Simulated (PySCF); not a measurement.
# CH₆OSi₂: NMR shifts at several levels of theory

Aim: compute the NMR shifts of CH₆OSi₂ (`O=C[SiH2][SiH3]`) at several levels, and see how far they spread and what each costs.

The runs use PySCF 2.14.0, with density-fitted response routines of our own; the level of theory stands in each step. All values are computed, except where a source is named. Atoms are numbered from 0 throughout.

### 1 The molecule as given

10 atoms, charge 0, multiplicity 1; geometry from: GFN2-xTB. The atoms were then displaced at random by about 0.01 Å, so the start is not that level's minimum.

Bonds of the start (Å): O0–C1 1.22, C1–Si2 1.93, Si2–Si3 2.26, C1–H4 1.12, Si2–H5 1.47, Si2–H6 1.49, Si3–H7 1.46, Si3–H8 1.49, Si3–H9 1.49.

### 2 Geometry optimisation at PBE0-D3(BJ)/def2-SVP

What the job is given:

```
{"job": {"xc": "PBE0", "basis": "def2-SVP", "d3": "d3bj", "grid": 1, "shake": 0.01, "kind": "geom"}, "charge": 0, "multiplicity": 1}
O      1.492580    -1.754820    -0.240920
C      1.726400    -0.558670    -0.322450
Si     0.408280     0.813620     0.004190
Si    -1.592540    -0.217590     0.212430
H      2.764950    -0.256400    -0.596780
H      0.615590     1.771560    -1.093840
H      0.963830     1.502030     1.200680
H     -1.758000    -1.344670    -0.705610
H     -1.861250    -0.699790     1.598260
H     -2.709400     0.723800    -0.077020
```

Command:

```sh
$ OMP_NUM_THREADS=1 python probes_run.py task.json out
```

This one command runs all jobs of the session in turn.

The log of the run:

```text
step   0  E = -695.23836166  max force = 0.031004
step   1  E = -695.24336969  max force = 0.007372
step   2  E = -695.24340125  max force = 0.007100
step   3  E = -695.24379321  max force = 0.003119
step   4  E = -695.24388275  max force = 0.000853
step   5  E = -695.24401882  max force = 0.002338
step   6  E = -695.24414342  max force = 0.003407
step   7  E = -695.24423099  max force = 0.002487
step   8  E = -695.24430471  max force = 0.000600
step   9  E = -695.24434508  max force = 0.000629
step  10  E = -695.24436109  max force = 0.000626
step  11  E = -695.24437878  max force = 0.000204
step  12  E = -695.24440301  max force = 0.000504
step  13  E = -695.24444503  max force = 0.001054
step  14  E = -695.24448446  max force = 0.001292
step  15  E = -695.24449875  max force = 0.000709
step  16  E = -695.24450646  max force = 0.000072
optimisation converged
```

It took 40 s on 1 thread of Arm Neoverse V2, shared host; peak memory 0.39 GiB.

The steps of the relaxation:

```tsv
step	energy from step 0 (eV)	largest force component (eV/Å)
0	0.0000	1.5943
1	-0.1363	0.3791
2	-0.1371	0.3651
3	-0.1478	0.1604
4	-0.1502	0.0439
5	-0.1539	0.1202
6	-0.1573	0.1752
7	-0.1597	0.1279
8	-0.1617	0.0309
9	-0.1628	0.0323
10	-0.1633	0.0322
11	-0.1637	0.0105
12	-0.1644	0.0259
13	-0.1655	0.0542
14	-0.1666	0.0664
15	-0.1670	0.0365
16	-0.1672	0.0037
```

Distances of close pairs at the start and the end, largest changes first:

```tsv
bond	before (Å)	after (Å)	change (Å)
Si2–Si3	2.261	2.341	+0.080
Si3–H7	1.463	1.493	+0.030
Si2–H5	1.472	1.498	+0.026
O0–C1	1.222	1.206	-0.015
C1–H4	1.116	1.126	+0.010
Si2–H6	1.488	1.498	+0.010
C1–Si2	1.931	1.939	+0.008
Si3–H9	1.489	1.495	+0.006
```

The final coordinates are the input of the step that follows.

```tsv
at the end point	value
rotational constants (GHz, main isotopes)	6.338, 2.779, 2.024
dipole moment (D)	1.87
```

### 3 NMR shieldings: PBE0/pcSseg-2

What the job is given:

```
{"job": {"kind": "nmr", "xc": "PBE0", "basis": "pcSseg-2", "pop": false}, "charge": 0, "multiplicity": 1}
O      1.484914    -1.665627    -0.071546
C      1.778044    -0.498260    -0.152964
Si     0.407292     0.872259    -0.101965
Si    -1.592550    -0.309766     0.184768
H      2.858279    -0.199517    -0.261065
H      0.466223     1.650849    -1.379984
H      0.713657     1.814857     1.020837
H     -1.795945    -1.229305    -0.973270
H     -1.522999    -1.094919     1.452412
H     -2.746745     0.637939     0.261655
```

With the program's defaults for keys left out, this is: GIAO PBE0/pcSseg-2 NMR shielding, non-relativistic, gas phase.

The log of the run:

```text
coarse grid: 9144 points
cycle   1  E = -695.4767692628  dE =  1.007e-01  |g| = 7.181e-01  |ddm| = 2.246e+00
cycle   2  E = -695.0244280302  dE =  4.523e-01  |g| = 1.655e+00  |ddm| = 1.870e+00
cycle   3  E = -695.5781647771  dE = -5.537e-01  |g| = 5.206e-02  |ddm| = 1.541e+00
cycle   4  E = -695.5785919519  dE = -4.272e-04  |g| = 2.826e-02  |ddm| = 5.137e-02
cycle   5  E = -695.5787553109  dE = -1.634e-04  |g| = 8.484e-03  |ddm| = 2.290e-02
cycle   6  E = -695.5787730254  dE = -1.771e-05  |g| = 2.018e-03  |ddm| = 9.489e-03
cycle   7  E = -695.5787737948  dE = -7.694e-07  |g| = 5.540e-04  |ddm| = 1.750e-03
final grid: 78504 points
cycle   8  E = -695.5842487972  dE = -2.468e-05  |g| = 8.220e-03  |ddm| = 2.261e-02
cycle   9  E = -695.5842060404  dE =  4.276e-05  |g| = 1.722e-02  |ddm| = 1.140e-02
cycle  10  E = -695.5842606073  dE = -5.457e-05  |g| = 6.273e-04  |ddm| = 8.564e-03
cycle  11  E = -695.5842606749  dE = -6.755e-08  |g| = 2.148e-04  |ddm| = 6.463e-04
cycle  12  E = -695.5842606865  dE = -1.166e-08  |g| = 3.278e-05  |ddm| = 2.125e-04
cycle  13  E = -695.5842606868  dE = -2.178e-10  |g| = 5.325e-06  |ddm| = 3.071e-05
converged SCF energy = -695.5842606868

GIAO shielding tensors (ppm)
atom      isotropic    diamagn.    paramagn.     s11        s22        s33       span
  0 O     -594.193     394.943    -989.136  -1624.927   -550.047    392.396   2017.323
  1 C      -67.006     249.806    -316.812   -200.582    -94.213     93.776    294.358
  2 Si     417.253     880.615    -463.361    360.541    424.772    466.447    105.906
  3 Si     454.192     879.890    -425.698    449.228    456.480    456.867      7.639
  4 H       18.716      26.517      -7.801     12.719     19.483     23.947     11.227
  5 H       26.865      29.391      -2.527     24.257     25.527     30.810      6.553
  6 H       26.856      29.412      -2.557     24.225     25.509     30.833      6.608
  7 H       27.572      29.048      -1.476     25.050     25.254     32.412      7.362
  8 H       27.590      29.065      -1.475     25.086     25.277     32.408      7.323
  9 H       27.849      28.588      -0.739     25.051     25.675     32.820      7.769
```

It took 15 s on 1 thread of Arm Neoverse V2, shared host; peak memory 1 GiB.

The references, computed at this level on geometries of the same kind, shield at (ppm): ¹H TMS 31.25, ¹³C TMS 184.1, ²⁹Si TMS 341.3, ¹⁷O H2O 328.2. Their shielding less the atom's gives the shift. The references are single molecules in the gas phase, so shifts against H2O, NH3, PH3, H3PO4 or CFCl3 are not on the usual liquid scales and can be off by tens of ppm. Atoms listed in one row are averaged.

```tsv
atoms	environment	σ (ppm)	δ (ppm)
C1	carbonyl carbon	-67.0	251.1
H4	hydrogen on a carbonyl carbon	18.72	12.53
H5, H6	hydrogen on a silicon bonded to C, Si	26.86	4.38
H7, H8, H9	hydrogen on a silicon bonded to Si	27.67	3.57
O0	carbonyl oxygen	-594.2	922.3
Si2	silicon bonded to C, Si, 2 H	417.3	-76.0
Si3	silicon bonded to Si, 3 H	454.2	-112.9
```

### 4 NMR shieldings: mPW1PW91/pcSseg-2

Same as in step 3 but for these lines:

```diff
@@ -1,2 +1,2 @@
-{"job": {"kind": "nmr", "xc": "PBE0", "basis": "pcSseg-2", "pop": false}, "charge": 0, "multiplicity": 1}
+{"job": {"kind": "nmr", "xc": "mPW1PW91", "basis": "pcSseg-2", "pop": false}, "charge": 0, "multiplicity": 1}
 O      1.484914    -1.665627    -0.071546
```

Method: GIAO mPW1PW91/pcSseg-2 NMR shielding, non-relativistic, gas phase.

The log of the run:

```text
coarse grid: 9144 points
cycle   1  E = -695.8428904621  dE =  1.024e-01  |g| = 7.353e-01  |ddm| = 2.241e+00
cycle   2  E = -695.3684046613  dE =  4.745e-01  |g| = 1.691e+00  |ddm| = 1.956e+00
cycle   3  E = -695.9488187691  dE = -5.804e-01  |g| = 5.310e-02  |ddm| = 1.627e+00
cycle   4  E = -695.9492856216  dE = -4.669e-04  |g| = 2.960e-02  |ddm| = 5.436e-02
cycle   5  E = -695.9494691617  dE = -1.835e-04  |g| = 8.635e-03  |ddm| = 2.386e-02
cycle   6  E = -695.9494873784  dE = -1.822e-05  |g| = 2.106e-03  |ddm| = 9.730e-03
cycle   7  E = -695.9494882199  dE = -8.416e-07  |g| = 5.708e-04  |ddm| = 1.791e-03
final grid: 78504 points
cycle   8  E = -695.9541224208  dE = -2.391e-05  |g| = 5.213e-03  |ddm| = 2.355e-02
cycle   9  E = -695.9541053529  dE =  1.707e-05  |g| = 1.090e-02  |ddm| = 7.173e-03
cycle  10  E = -695.9541272730  dE = -2.192e-05  |g| = 4.109e-04  |ddm| = 5.417e-03
cycle  11  E = -695.9541273045  dE = -3.154e-08  |g| = 1.770e-04  |ddm| = 4.781e-04
cycle  12  E = -695.9541273123  dE = -7.810e-09  |g| = 2.329e-05  |ddm| = 1.680e-04
cycle  13  E = -695.9541273125  dE = -1.281e-10  |g| = 6.530e-06  |ddm| = 2.652e-05
converged SCF energy = -695.9541273125

GIAO shielding tensors (ppm)
atom      isotropic    diamagn.    paramagn.     s11        s22        s33       span
  0 O     -591.815     395.110    -986.926  -1615.745   -552.040    392.339   2008.084
  1 C      -67.231     249.934    -317.165   -200.420    -94.552     93.280    293.700
  2 Si     414.894     880.754    -465.860    358.288    422.527    463.865    105.577
  3 Si     451.329     880.013    -428.685    446.730    453.491    453.765      7.035
  4 H       18.827      26.516      -7.689     12.872     19.607     24.002     11.130
  5 H       26.938      29.470      -2.532     24.343     25.602     30.869      6.526
  6 H       26.929      29.491      -2.562     24.311     25.584     30.892      6.581
  7 H       27.631      29.135      -1.504     25.127     25.334     32.433      7.306
  8 H       27.649      29.152      -1.503     25.162     25.356     32.429      7.267
  9 H       27.909      28.664      -0.754     25.130     25.752     32.846      7.716
```

Wall time 15 s (1 thread of Arm Neoverse V2, shared host); peak memory 1.1 GiB.

In short: δ C1 250.8, O0 918.9, Si2 -74.9, Si3 -111.3, H4 12.47, H5 4.36 ppm (means over like atoms).

### 5 Shielding tensors: WP04/pcSseg-2

Same as in step 4 but for these lines:

```diff
@@ -1,2 +1,2 @@
-{"job": {"kind": "nmr", "xc": "mPW1PW91", "basis": "pcSseg-2", "pop": false}, "charge": 0, "multiplicity": 1}
+{"job": {"kind": "nmr", "xc": "WP04", "basis": "pcSseg-2", "pop": false}, "charge": 0, "multiplicity": 1}
 O      1.484914    -1.665627    -0.071546
```

With the program's defaults for keys left out, this is: GIAO WP04/pcSseg-2 NMR shielding, non-relativistic, gas phase.

The log of the run:

```text
coarse grid: 9144 points
cycle   1  E = -704.8230980231  dE =  1.217e-01  |g| = 1.027e+00  |ddm| = 2.252e+00
cycle   2  E = -703.5086440702  dE =  1.314e+00  |g| = 2.581e+00  |ddm| = 4.055e+00
cycle   3  E = -705.0057343058  dE = -1.497e+00  |g| = 1.790e-01  |ddm| = 3.817e+00
cycle   4  E = -705.0116909802  dE = -5.957e-03  |g| = 9.433e-02  |ddm| = 1.770e-01
cycle   5  E = -705.0136192034  dE = -1.928e-03  |g| = 2.660e-02  |ddm| = 7.710e-02
cycle   6  E = -705.0138072094  dE = -1.880e-04  |g| = 5.935e-03  |ddm| = 2.839e-02
cycle   7  E = -705.0138137657  dE = -6.556e-06  |g| = 1.382e-03  |ddm| = 4.361e-03
final grid: 78504 points
cycle   8  E = -705.0210380586  dE = -3.192e-05  |g| = 7.251e-03  |ddm| = 2.893e-02
cycle   9  E = -705.0209897970  dE =  4.826e-05  |g| = 1.752e-02  |ddm| = 1.117e-02
cycle  10  E = -705.0210474408  dE = -5.764e-05  |g| = 1.182e-03  |ddm| = 8.256e-03
cycle  11  E = -705.0210476893  dE = -2.485e-07  |g| = 2.102e-04  |ddm| = 1.052e-03
cycle  12  E = -705.0210477005  dE = -1.122e-08  |g| = 7.078e-05  |ddm| = 2.538e-04
cycle  13  E = -705.0210477018  dE = -1.247e-09  |g| = 1.625e-05  |ddm| = 7.701e-05
cycle  14  E = -705.0210477019  dE = -8.322e-11  |g| = 2.503e-06  |ddm| = 1.843e-05
converged SCF energy = -705.0210477019

GIAO shielding tensors (ppm)
atom      isotropic    diamagn.    paramagn.     s11        s22        s33       span
  0 O     -530.457     395.220    -925.677  -1437.907   -537.086    383.624   1821.531
  1 C      -77.692     251.056    -328.747   -213.224   -102.262     82.411    295.636
  2 Si     391.548     882.699    -491.151    338.844    397.553    438.246     99.402
  3 Si     421.321     881.829    -460.508    419.406    421.183    423.373      3.966
  4 H       19.820      26.984      -7.165     14.341     20.715     24.404     10.063
  5 H       27.786      30.239      -2.453     25.360     26.471     31.527      6.168
  6 H       27.779      30.260      -2.481     25.330     26.456     31.550      6.220
  7 H       28.362      30.038      -1.676     26.060     26.319     32.707      6.647
  8 H       28.379      30.061      -1.683     26.092     26.340     32.703      6.611
  9 H       28.638      29.358      -0.720     26.104     26.651     33.159      7.055
```

Wall time 17 s (1 thread of Arm Neoverse V2, shared host); peak memory 1.1 GiB.

This run: δ C1 249.8, O0 844.5, Si2 -63.6, Si3 -93.3, H4 11.79, H5 3.83 ppm (means over like atoms).

### 6 Shielding tensors: B97-2/pcSseg-2

Same as in step 5 but for these lines:

```diff
@@ -1,2 +1,2 @@
-{"job": {"kind": "nmr", "xc": "WP04", "basis": "pcSseg-2", "pop": false}, "charge": 0, "multiplicity": 1}
+{"job": {"kind": "nmr", "xc": "B97-2", "basis": "pcSseg-2", "pop": false}, "charge": 0, "multiplicity": 1}
 O      1.484914    -1.665627    -0.071546
```

Level: GIAO B97-2/pcSseg-2 NMR shielding, non-relativistic, gas phase.

The log of the run:

```text
coarse grid: 9144 points
cycle   1  E = -695.8327589234  dE =  1.016e-01  |g| = 7.431e-01  |ddm| = 2.253e+00
cycle   2  E = -695.2914520041  dE =  5.413e-01  |g| = 1.768e+00  |ddm| = 2.142e+00
cycle   3  E = -695.9417573280  dE = -6.503e-01  |g| = 5.524e-02  |ddm| = 1.816e+00
cycle   4  E = -695.9422926093  dE = -5.353e-04  |g| = 3.265e-02  |ddm| = 6.170e-02
cycle   5  E = -695.9425329590  dE = -2.403e-04  |g| = 9.145e-03  |ddm| = 2.696e-02
cycle   6  E = -695.9425540214  dE = -2.106e-05  |g| = 2.090e-03  |ddm| = 1.080e-02
cycle   7  E = -695.9425548854  dE = -8.640e-07  |g| = 5.684e-04  |ddm| = 1.827e-03
final grid: 78504 points
cycle   8  E = -695.9474979235  dE = -4.681e-05  |g| = 5.210e-03  |ddm| = 2.646e-02
cycle   9  E = -695.9474910758  dE =  6.848e-06  |g| = 7.236e-03  |ddm| = 5.651e-03
cycle  10  E = -695.9474995457  dE = -8.470e-06  |g| = 2.390e-03  |ddm| = 4.987e-03
cycle  11  E = -695.9475005707  dE = -1.025e-06  |g| = 1.421e-04  |ddm| = 1.173e-03
cycle  12  E = -695.9475005755  dE = -4.752e-09  |g| = 5.859e-05  |ddm| = 1.870e-04
cycle  13  E = -695.9475005763  dE = -8.785e-10  |g| = 7.621e-06  |ddm| = 5.998e-05
converged SCF energy = -695.9475005763

GIAO shielding tensors (ppm)
atom      isotropic    diamagn.    paramagn.     s11        s22        s33       span
  0 O     -559.795     395.320    -955.115  -1539.026   -530.183    389.825   1928.851
  1 C      -61.402     250.252    -311.654   -189.947    -87.546     93.287    283.234
  2 Si     421.295     880.945    -459.650    366.454    428.559    468.872    102.417
  3 Si     456.028     880.151    -424.123    451.704    458.036    458.344      6.640
  4 H       18.957      26.472      -7.514     13.187     19.679     24.005     10.818
  5 H       27.063      29.647      -2.585     24.505     25.722     30.961      6.456
  6 H       27.055      29.668      -2.613     24.473     25.705     30.986      6.513
  7 H       27.744      29.327      -1.583     25.272     25.487     32.474      7.203
  8 H       27.762      29.346      -1.584     25.307     25.509     32.471      7.164
  9 H       28.017      28.806      -0.788     25.283     25.880     32.889      7.607
```

Run time: 19 s. Hardware: 1 thread of Arm Neoverse V2, shared host; peak memory 1.1 GiB.

Key values: δ C1 244.9, O0 886.0, Si2 -73.7, Si3 -108.4, H4 12.40, H5 4.30 ppm (means over like atoms).

### 7 NMR shieldings: BHandHLYP/pcSseg-2

Same as in step 6 but for these lines:

```diff
@@ -1,2 +1,2 @@
-{"job": {"kind": "nmr", "xc": "B97-2", "basis": "pcSseg-2", "pop": false}, "charge": 0, "multiplicity": 1}
+{"job": {"kind": "nmr", "xc": "BHandHLYP", "basis": "pcSseg-2", "pop": false}, "charge": 0, "multiplicity": 1}
 O      1.484914    -1.665627    -0.071546
```

Method: GIAO BHandHLYP/pcSseg-2 NMR shielding, non-relativistic, gas phase.

The log of the run:

```text
coarse grid: 9144 points
cycle   1  E = -695.7782595683  dE =  8.348e-02  |g| = 7.260e-01  |ddm| = 2.208e+00
cycle   2  E = -695.6023182465  dE =  1.759e-01  |g| = 1.236e+00  |ddm| = 1.156e+00
cycle   3  E = -695.8908289082  dE = -2.885e-01  |g| = 3.816e-02  |ddm| = 8.212e-01
cycle   4  E = -695.8913537135  dE = -5.248e-04  |g| = 1.781e-02  |ddm| = 6.062e-02
cycle   5  E = -695.8914257874  dE = -7.207e-05  |g| = 4.307e-03  |ddm| = 1.861e-02
cycle   6  E = -695.8914321557  dE = -6.368e-06  |g| = 1.452e-03  |ddm| = 6.425e-03
final grid: 78504 points
cycle   7  E = -695.8955967330  dE = -8.938e-06  |g| = 2.029e-03  |ddm| = 1.249e-02
cycle   8  E = -695.8955959995  dE =  7.335e-07  |g| = 2.980e-03  |ddm| = 2.102e-03
cycle   9  E = -695.8955975578  dE = -1.558e-06  |g| = 1.933e-04  |ddm| = 1.453e-03
cycle  10  E = -695.8955975679  dE = -1.007e-08  |g| = 8.661e-05  |ddm| = 1.931e-04
cycle  11  E = -695.8955975702  dE = -2.328e-09  |g| = 3.062e-05  |ddm| = 1.438e-04
cycle  12  E = -695.8955975705  dE = -2.851e-10  |g| = 9.359e-06  |ddm| = 3.463e-05
converged SCF energy = -695.8955975705

GIAO shielding tensors (ppm)
atom      isotropic    diamagn.    paramagn.     s11        s22        s33       span
  0 O     -594.410     394.819    -989.228  -1614.885   -571.893    403.550   2018.435
  1 C      -65.869     249.610    -315.480   -202.068    -95.271     99.731    301.800
  2 Si     415.900     879.074    -463.175    361.432    423.930    462.337    100.906
  3 Si     451.743     878.360    -426.616    447.812    453.377    454.040      6.227
  4 H       19.373      26.966      -7.593     13.679     20.138     24.301     10.622
  5 H       27.300      29.451      -2.151     24.677     25.931     31.292      6.615
  6 H       27.291      29.471      -2.180     24.650     25.912     31.310      6.661
  7 H       27.860      29.198      -1.338     25.352     25.630     32.597      7.245
  8 H       27.878      29.215      -1.337     25.388     25.653     32.592      7.204
  9 H       28.152      28.739      -0.588     25.361     26.009     33.085      7.724
```

It took 19 s on 1 thread of Arm Neoverse V2, shared host; peak memory 1.1 GiB.

In short: δ C1 250.1, O0 921.0, Si2 -70.2, Si3 -106.0, H4 12.08, H5 4.15 ppm (means over like atoms).

### 8 Nuclear shieldings: CAM-B3LYP/pcSseg-2

Same as in step 7 but for these lines:

```diff
@@ -1,2 +1,2 @@
-{"job": {"kind": "nmr", "xc": "BHandHLYP", "basis": "pcSseg-2", "pop": false}, "charge": 0, "multiplicity": 1}
+{"job": {"kind": "nmr", "xc": "CAM-B3LYP", "basis": "pcSseg-2", "pop": false}, "charge": 0, "multiplicity": 1}
 O      1.484914    -1.665627    -0.071546
```

Level: GIAO CAM-B3LYP/pcSseg-2 NMR shielding, non-relativistic, gas phase.

The log of the run:

```text
coarse grid: 9144 points
cycle   1  E = -695.7957344857  dE =  8.288e-02  |g| = 7.887e-01  |ddm| = 2.216e+00
cycle   2  E = -695.5238695701  dE =  2.719e-01  |g| = 1.465e+00  |ddm| = 1.363e+00
cycle   3  E = -695.9220367533  dE = -3.982e-01  |g| = 4.322e-02  |ddm| = 9.940e-01
cycle   4  E = -695.9225169912  dE = -4.802e-04  |g| = 2.237e-02  |ddm| = 6.208e-02
cycle   5  E = -695.9226138509  dE = -9.686e-05  |g| = 5.098e-03  |ddm| = 1.990e-02
cycle   6  E = -695.9226214851  dE = -7.634e-06  |g| = 1.708e-03  |ddm| = 8.276e-03
final grid: 78504 points
cycle   7  E = -695.9285143803  dE = -1.426e-05  |g| = 2.748e-03  |ddm| = 1.449e-02
cycle   8  E = -695.9285131253  dE =  1.255e-06  |g| = 3.885e-03  |ddm| = 2.869e-03
cycle   9  E = -695.9285157978  dE = -2.673e-06  |g| = 5.601e-04  |ddm| = 1.837e-03
cycle  10  E = -695.9285158522  dE = -5.434e-08  |g| = 1.132e-04  |ddm| = 3.406e-04
cycle  11  E = -695.9285158557  dE = -3.468e-09  |g| = 3.139e-05  |ddm| = 1.891e-04
cycle  12  E = -695.9285158559  dE = -2.549e-10  |g| = 8.482e-06  |ddm| = 4.026e-05
converged SCF energy = -695.9285158559

GIAO shielding tensors (ppm)
atom      isotropic    diamagn.    paramagn.     s11        s22        s33       span
  0 O     -597.034     394.516    -991.549  -1636.286   -552.864    398.049   2034.334
  1 C      -73.469     249.144    -322.613   -214.549   -100.275     94.416    308.965
  2 Si     402.828     879.595    -476.767    344.542    410.721    453.222    108.680
  3 Si     442.257     879.033    -436.775    438.424    444.056    444.293      5.869
  4 H       19.013      27.116      -8.103     13.104     19.702     24.233     11.129
  5 H       27.077      29.248      -2.171     24.500     25.771     30.960      6.460
  6 H       27.066      29.267      -2.201     24.470     25.749     30.979      6.509
  7 H       27.716      28.925      -1.208     25.226     25.480     32.443      7.217
  8 H       27.734      28.941      -1.206     25.263     25.502     32.438      7.175
  9 H       28.001      28.533      -0.532     25.235     25.870     32.897      7.662
```

It took 26 s on 1 thread of Arm Neoverse V2, shared host; peak memory 1.1 GiB.

In short: δ C1 256.0, O0 926.8, Si2 -73.9, Si3 -113.3, H4 12.32, H5 4.27 ppm (means over like atoms).

(Part 1 of 2 ends here.)
